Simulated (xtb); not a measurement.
# C2H5Ge (SMILES C=[CH][GeH2]), step by step

Wanted: a geometry optimisation (GFN1-xTB), then the harmonic vibrations, then the harmonic vibrations of C2H5Ge. 

The calculation is run with xtb 6.7.1.

**1. Starting point**

C2H5Ge: 8 atoms, total charge 0, spin state doublet. As SMILES, `C=[CH][GeH2]`. Geometry: relaxed at PBE0-D4/def2-TZVP. The run starts from this shape.

Bond lengths: C1–C2 1.334 Å, C2–Ge3 1.920 Å, C1–H4 1.086 Å, C1–H5 1.086 Å, C2–H6 1.088 Å, Ge3–H7 1.542 Å, Ge3–H8 1.541 Å. Angles: C1–C2–Ge3 123.7°, C1–C2–H6 118.9°, Ge3–C2–H6 117.3°, C2–C1–H4 121.8°, C2–C1–H5 122.0°, C2–Ge3–H7 111.3°, C2–Ge3–H8 112.6°, H4–C1–H5 116.2°, H7–Ge3–H8 112.0°.

**2. A structure relaxation at GFN1-xTB (ALPB hexane) (run 1)**

geom.xyz reads:

```xyz
8
C2H5Ge
C     -0.562400     1.104100    -0.571700
C     -0.575500     0.045900     0.240700
Ge     0.997800    -0.936200     0.736800
H     -1.466900     1.660800    -0.800200
H      0.348900     1.453200    -1.048800
H     -1.514500    -0.250800     0.702400
H      2.146200    -0.697600    -0.264000
H      0.718400    -2.436500     0.948900
```

Started as:

```
$ xtb geom.xyz --gfn1 --alpb hexane -c 0 --uhf 1 -o vtight | tee out.txt
```

Output:

```text
* xtb version 6.7.1
[...]
[WARNING] Please study the warnings concerning your input carefully
-1- prog_main_parseArguments: The use of '--gfn1' is discouraged, please use '--gfn 1' next time
########################################################################
[...]
      * Solvation model:               ALPB
        Solvent                        hexane
[...]
        Solvent mass                       8.6180E+01 g/mol
[...]
          :  # basis functions                  28          :
[...]
          :  # electrons                        17          :
[...]
          :  Hamiltonian                  GFN1-xTB          :
[...]
          :  net charge                          0          :
          :  unpaired electrons                  1          :
[...]
   *** convergence criteria satisfied after 11 iterations ***
[...]
   *** GEOMETRY OPTIMIZATION CONVERGED AFTER 12 ITERATIONS ***
[...]
   *** convergence criteria satisfied after 3 iterations ***
[...]
         ::                     SUMMARY                     ::
         :::::::::::::::::::::::::::::::::::::::::::::::::::::
         :: total energy              -8.492781735953 Eh    ::
         :: total w/o Gsasa/hb        -8.487682991950 Eh    ::
         :: gradient norm              0.000060326962 Eh/a0 ::
         :: HOMO-LUMO gap              2.620194341896 eV    ::
         ::.................................................::
         :: SCC energy                -8.609364977008 Eh    ::
         :: -> electrostatic           0.013844954385 Eh    ::
         :: -> Gsolv                  -0.005329437986 Eh    ::
         ::    -> Gelec               -0.000230693982 Eh    ::
         ::    -> Gsasa               -0.009258232708 Eh    ::
         ::    -> Ghb                  0.000000000000 Eh    ::
         ::    -> Gshift               0.004159488704 Eh    ::
         :: repulsion energy           0.118711981667 Eh    ::
         :: dispersion energy         -0.002128740613 Eh    ::
         :: halogen bond corr.         0.000000000000 Eh    ::
[...]
         9        1.0000           -0.3643565              -9.9146 (HOMO)
        10                         -0.2680662              -7.2945 (LUMO)
[...]
          | TOTAL ENERGY               -8.492781735953 Eh   |
          | GRADIENT NORM               0.000060326962 Eh/α |
          | HOMO-LUMO GAP               2.620194341896 eV   |
           -------------------------------------------------
[...]
```

Standard error:

```text
normal termination of xtb
```

Run time: 0.11 s. Hardware: 1 thread of Intel Xeon Platinum 8488C (Sapphire Rapids), shared host.

Steps, from the record of the run:

```
step  energy from the first frame kept (eV)
   0                                 0.0000
   1                                -0.0161
   2                                -0.0655
   3                                -0.0664
   4                                -0.0669
   5                                -0.0670
   6                                -0.0671
   7                                -0.0672
   8                                -0.0672
   9                                -0.0672
  10                                -0.0672
  11                                -0.0672
```

After the run. Bond lengths: C1–C2 1.339 Å, C2–Ge3 1.937 Å, C1–H4 1.084 Å, C1–H5 1.085 Å, C2–H6 1.091 Å, Ge3–H7 1.509 Å, Ge3–H8 1.509 Å. Angles: C1–C2–Ge3 124.2°, C1–C2–H6 118.5°, Ge3–C2–H6 117.1°, C2–C1–H4 122.3°, C2–C1–H5 122.4°, C2–Ge3–H7 108.5°, C2–Ge3–H8 108.5°, H4–C1–H5 115.3°, H7–Ge3–H8 105.2°.

**3. Vibrational wavenumbers at GFN1-xTB (ALPB hexane) (run 2)**

input.xyz reads:

```xyz
8

C     -0.55859     1.08571    -0.57982
C     -0.56344     0.04681     0.26503
Ge     1.02567    -0.90896     0.82360
H     -1.46077     1.63122    -0.83289
H      0.34447     1.42909    -1.07391
H     -1.50275    -0.22672     0.74700
H      2.08918    -0.72743    -0.23185
H      0.71823    -2.38681     0.82694
```

Started as:

```
$ xtb input.xyz --alpb hexane --uhf 1 --hess --gfn 1 | tee input.out
```

Output:

```text
* xtb version 6.7.1
[...]
      * Solvation model:               ALPB
        Solvent                        hexane
[...]
        Solvent mass                       8.6180E+01 g/mol
[...]
          :  # basis functions                  28          :
[...]
          :  # electrons                        17          :
[...]
          :  Hamiltonian                  GFN1-xTB          :
[...]
          :  net charge                          0          :
          :  unpaired electrons                  1          :
[...]
   *** convergence criteria satisfied after 11 iterations ***
[...]
         ::                     SUMMARY                     ::
         :::::::::::::::::::::::::::::::::::::::::::::::::::::
         :: total energy              -8.492781735060 Eh    ::
         :: total w/o Gsasa/hb        -8.487682996208 Eh    ::
         :: gradient norm              0.000065454029 Eh/a0 ::
         :: HOMO-LUMO gap              2.620204103302 eV    ::
         ::.................................................::
         :: SCC energy                -8.609365183398 Eh    ::
         :: -> electrostatic           0.013845459236 Eh    ::
         :: -> Gsolv                  -0.005329431800 Eh    ::
         ::    -> Gelec               -0.000230692948 Eh    ::
         ::    -> Gsasa               -0.009258227556 Eh    ::
         ::    -> Ghb                  0.000000000000 Eh    ::
         ::    -> Gshift               0.004159488704 Eh    ::
         :: repulsion energy           0.118712188877 Eh    ::
         :: dispersion energy         -0.002128740540 Eh    ::
         :: halogen bond corr.         0.000000000000 Eh    ::
[...]
         9        1.0000           -0.3643562              -9.9146 (HOMO)
        10                         -0.2680654              -7.2944 (LUMO)
[...]
         ::                  THERMODYNAMIC                  ::
         :::::::::::::::::::::::::::::::::::::::::::::::::::::
         :: total free energy          -8.466774545212 Eh   ::
         ::.................................................::
         :: total energy               -8.492781735121 Eh   ::
         :: zero point energy           0.053723515865 Eh   ::
         :: G(RRHO) w/o ZPVE           -0.027716325956 Eh   ::
         :: G(RRHO) contrib.            0.026007189909 Eh   ::
         :::::::::::::::::::::::::::::::::::::::::::::::::::::
[...]
          | TOTAL ENERGY               -8.492781735121 Eh   |
          | TOTAL ENTHALPY             -8.433118638265 Eh   |
          | TOTAL FREE ENERGY          -8.466774545212 Eh   |
          | GRADIENT NORM               0.000065526468 Eh/α |
[...]
```

Standard error:

```text
normal termination of xtb
```

It also wrote vibspectrum:

```text
$vibrational spectrum
#  mode     symmetry     wave number   IR intensity    selection rules
#                         cm**(-1)      (km*mol⁻¹)        IR
     1                      -0.00         0.00000          -
     2                      -0.00         0.00000          -
     3                      -0.00         0.00000          -
     4                       0.00         0.00000          -
     5                       0.00         0.00000          -
     6                       0.00         0.00000          -
     7        a            176.31         2.98064         YES
     8        a            251.55         1.70389         YES
     9        a            391.78         5.89918         YES
    10        a            516.02        28.03224         YES
    11        a            595.93        86.73144         YES
    12        a            636.80        92.92404         YES
    13        a            817.63       228.31510         YES
    14        a            863.21        50.67689         YES
    15        a            954.88        18.44469         YES
    16        a            990.56        13.65889         YES
    17        a           1215.30         8.96997         YES
    18        a           1362.07         8.96838         YES
    19        a           1572.09        35.15518         YES
    20        a           2038.18       693.69812         YES
    21        a           2041.91       371.15785         YES
    22        a           2998.79        40.92541         YES
    23        a           3059.33        28.20297         YES
    24        a           3099.56        24.69934         YES
$end
```

Run time: 0.32 s. Hardware: 1 thread of Intel Xeon Platinum 8488C (Sapphire Rapids), shared host.

**4. The harmonic vibrations at GFN1-xTB (ALPB hexane) (run 3)**

xtb.inp reads:

```
$chrg 0
$spin 1
$thermo
   temp=273.15,323.15,373.15,423.15
   sthr=100
$end
```

mol.xyz reads:

```xyz
8

C     -0.558588     1.085712    -0.579824
C     -0.563437     0.046811     0.265030
Ge     1.025670    -0.908964     0.823604
H     -1.460770     1.631217    -0.832891
H      0.344466     1.429089    -1.073909
H     -1.502748    -0.226725     0.747005
H      2.089175    -0.727428    -0.231850
H      0.718233    -2.386812     0.826935
```

Started as:

```
$ xtb mol.xyz --gfn 1 --hess --input xtb.inp --alpb hexane | tee run.log
```

Output:

```text
* xtb version 6.7.1
[...]
      * Solvation model:               ALPB
        Solvent                        hexane
[...]
        Solvent mass                       8.6180E+01 g/mol
[...]
          :  # basis functions                  28          :
[...]
          :  # electrons                        17          :
[...]
          :  Hamiltonian                  GFN1-xTB          :
[...]
          :  net charge                          0          :
          :  unpaired electrons                  1          :
[...]
   *** convergence criteria satisfied after 11 iterations ***
[...]
         ::                     SUMMARY                     ::
         :::::::::::::::::::::::::::::::::::::::::::::::::::::
         :: total energy              -8.492781735947 Eh    ::
         :: total w/o Gsasa/hb        -8.487682992418 Eh    ::
         :: gradient norm              0.000060170520 Eh/a0 ::
         :: HOMO-LUMO gap              2.620195180472 eV    ::
         ::.................................................::
         :: SCC energy                -8.609365015182 Eh    ::
         :: -> electrostatic           0.013845461293 Eh    ::
         :: -> Gsolv                  -0.005329437320 Eh    ::
         ::    -> Gelec               -0.000230693790 Eh    ::
         ::    -> Gsasa               -0.009258232234 Eh    ::
         ::    -> Ghb                  0.000000000000 Eh    ::
         ::    -> Gshift               0.004159488704 Eh    ::
         :: repulsion energy           0.118712019924 Eh    ::
         :: dispersion energy         -0.002128740689 Eh    ::
         :: halogen bond corr.         0.000000000000 Eh    ::
[...]
         9        1.0000           -0.3643566              -9.9146 (HOMO)
        10                         -0.2680661              -7.2944 (LUMO)
[...]
         ::                  THERMODYNAMIC                  ::
         :::::::::::::::::::::::::::::::::::::::::::::::::::::
         :: total free energy          -8.481603387750 Eh   ::
         ::.................................................::
         :: total energy               -8.492781736007 Eh   ::
         :: zero point energy           0.053723534258 Eh   ::
         :: G(RRHO) w/o ZPVE           -0.042545186000 Eh   ::
         :: G(RRHO) contrib.            0.011178348258 Eh   ::
         :::::::::::::::::::::::::::::::::::::::::::::::::::::
[...]
          | TOTAL ENERGY               -8.492781736007 Eh   |
          | TOTAL ENTHALPY             -8.428942351456 Eh   |
          | TOTAL FREE ENERGY          -8.481603387750 Eh   |
          | GRADIENT NORM               0.000060254865 Eh/α |
[...]
```

Standard error:

```text
normal termination of xtb
```

It also wrote vibspectrum:

```text
$vibrational spectrum
#  mode     symmetry     wave number   IR intensity    selection rules
#                         cm**(-1)      (km*mol⁻¹)        IR
     1                      -0.00         0.00000          -
     2                      -0.00         0.00000          -
     3                      -0.00         0.00000          -
     4                       0.00         0.00000          -
     5                       0.00         0.00000          -
     6                       0.00         0.00000          -
     7        a            176.31         2.98076         YES
     8        a            251.54         1.70384         YES
     9        a            391.77         5.89936         YES
    10        a            516.01        28.03104         YES
    11        a            595.93        86.73086         YES
    12        a            636.80        92.92290         YES
    13        a            817.63       228.31099         YES
    14        a            863.20        50.68668         YES
    15        a            954.88        18.44546         YES
    16        a            990.56        13.65548         YES
    17        a           1215.30         8.97015         YES
    18        a           1362.06         8.96893         YES
    19        a           1572.07        35.15466         YES
    20        a           2038.19       694.26313         YES
    21        a           2041.91       370.59223         YES
    22        a           2998.75        40.92198         YES
    23        a           3059.39        28.21604         YES
    24        a           3099.60        24.68762         YES
$end
```

It took 0.28 s on 1 thread of Intel Xeon Platinum 8488C (Sapphire Rapids), shared host.

**5. What came out**

| quantity | value |
| --- | --- |
| run 1, GFN1-xTB: total energy at the end | -8.49278 Eh |
| run 1, GFN1-xTB: dipole moment | 1.07 D |
| run 1, GFN1-xTB: HOMO energy (partly filled) | -9.91 eV |
| run 1, GFN1-xTB: LUMO energy | -7.29 eV |
| run 1, GFN1-xTB: dispersion energy | -5.59 kJ/mol |
| run 1, GFN1-xTB: solvent term in the energy | -14.0 kJ/mol |
| run 2, GFN1-xTB: lowest harmonic wavenumber | 176 cm⁻¹ |
| run 2, GFN1-xTB: highest harmonic wavenumber | 3100 cm⁻¹ |
| run 2, GFN1-xTB: zero-point energy | 141.1 kJ/mol |

**Reading.** The optimisation (run 1, GFN1-xTB) took 12 steps and changed the energy by -0.067 eV. Mulliken charges (run 1, GFN1-xTB) run from -0.08 on C2 to +0.06 on Ge3. All 18 modes (run 2, GFN1-xTB) are real, so the shape is a minimum at this level. Mulliken charges (run 2, GFN1-xTB) run from -0.08 on C2 to +0.06 on Ge3. All 18 modes (run 3, GFN1-xTB) are real, so the shape is a minimum at this level. Mulliken charges (run 3, GFN1-xTB) run from -0.08 on C2 to +0.06 on Ge3.
